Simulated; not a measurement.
This script for a single point in a Gaussian basis of CH2ClNSe, SMILES NC(Cl)=[Se] with the program's Python interface holds a mistake.

`ch2clnse.xyz`
```text
6

N    -0.55030    0.52840    0.20960
C     0.39710   -0.41120   -0.05440
Cl    1.16710   -1.22130    1.26240
Se    0.96110   -0.83920   -2.01940
H    -0.86480    0.81160    1.15870
H    -1.06800    1.06770   -0.60320
```

The script, `energy_ch2clnse.py`:
```python
"""Electronic structure of the CH2ClNSe molecule."""

import dft as az
import numpy as np

BASIS_SET = "cc-pVDZ"
METHOD = "mp2"
CHARGE = -1

mol = az.Crystal.molecule_from_extxyz("ch2clnse.xyz")

calc = mol.calculation().basis(gaussian=BASIS_SET).correlation(METHOD).charge(CHARGE).forces()
r = calc.session().plan(threads=1).execute().report

print(f"E = {r['free_energy_ev']:.6f} eV = {r['free_energy_ev'] / 27.211386246:.7f} Ha")
print("converged:", r["converged"], " doubts:", r["published_state_doubts"] or "none")

parts = r["correlation"]
for name in ("random_phase", "coupled_cluster", "perturbative"):
    if name in parts:
        print(f"{name:16s} {parts[name]['energy']['hartree']:12.7f} Ha")
if "second_order" in parts:
    pair = parts["second_order"]
    print(f"MP2 same spin {pair['same_spin']['hartree']:.7f} Ha, opposite spin {pair['opposite_spin']['hartree']:.7f} Ha")

state = r["mean_field"]["state"]
print(f"mean field: {state['energy']['hartree']:.7f} Ha, <S^2> = {abs(state['spin_squared']):.4f}, stability: {state.get('stability', {}).get('kind')}")

symbols = [site.symbol for site in mol.cartesian_sites]
print("forces (eV/A)")
for symbol, f in zip(symbols, r["forces_ev_ang"]):
    print(f"  {symbol:2s} {f[0]:9.4f} {f[1]:9.4f} {f[2]:9.4f}")

charges = r["charge_distribution"]
print("dipole moment", round(4.803205 * float(np.linalg.norm(charges["dipole_moment_e_ang"])), 3), "D")
print("Mulliken:", [(s, round(q, 3)) for s, q in zip(symbols, charges["mulliken_charges_e"])])
```

```console
$ python energy_ch2clnse.py
E = -80363.226657 eV = -2953.2941075 Ha
converged: True  doubts: none
MP2 same spin -0.1518334 Ha, opposite spin -0.4043521 Ha
mean field: -2952.7343387 Ha, <S^2> = 0.7500, stability: minimum
forces (eV/A)
  N    -3.7371    3.8056   -0.3874
  C     1.9211   -1.9162   -4.0624
  Cl    0.0190    0.0211    0.8205
  Se   -0.7604    0.6558    2.3173
  H     0.6043   -0.5637   -0.9338
  H     1.9532   -2.0027    2.2458
dipole moment 4.026 D
Mulliken: [('N', -0.206), ('C', -0.182), ('Cl', -0.166), ('Se', -0.655), ('H', 0.076), ('H', 0.134)]
```

The script ran to its end, but the result can't be trusted. Why?

The fault: the net charge is wrong for this system. The correction:

```diff
--- before
+++ after
@@ -7,3 +7,2 @@
 METHOD = "mp2"
-CHARGE = -1
 
@@ -11,3 +10,3 @@
 
-calc = mol.calculation().basis(gaussian=BASIS_SET).correlation(METHOD).charge(CHARGE).forces()
+calc = mol.calculation().basis(gaussian=BASIS_SET).correlation(METHOD).forces()
 r = calc.session().plan(threads=1).execute().report
```

The mended script runs so:

```console
$ python energy_ch2clnse.py
E = -80363.725335 eV = -2953.3124336 Ha
converged: True  doubts: none
MP2 same spin -0.1531092 Ha, opposite spin -0.4125161 Ha
mean field: -2952.7468082 Ha, <S^2> = 0.0000, stability: minimum
forces (eV/A)
  N    -0.8456    0.8140   -1.1066
  C     0.3325    0.1262   -4.5293
  Cl   -0.4811    0.4421   -0.0452
  Se   -1.3312    0.9764    4.3663
  H     0.5418   -0.5442   -0.5528
  H     1.7834   -1.8144    1.8676
dipole moment 5.602 D
Mulliken: [('N', -0.096), ('C', -0.093), ('Cl', 0.047), ('Se', -0.225), ('H', 0.156), ('H', 0.211)]
```

What to keep in mind:
- Total energies depend on the basis set; only differences at equal settings carry meaning.
- The geometry is a force-field or estimated start, not a minimum of this method, and the basis set is short of its limit.
- S² is that of the Hartree-Fock reference.
- It ran for 3 s on 1 thread of Intel(R) Xeon(R) 6975P-C (Granite Rapids), on a shared host, peak memory 0.25 GiB.

(Lines on the test bed's own set-up are left out of the output.)
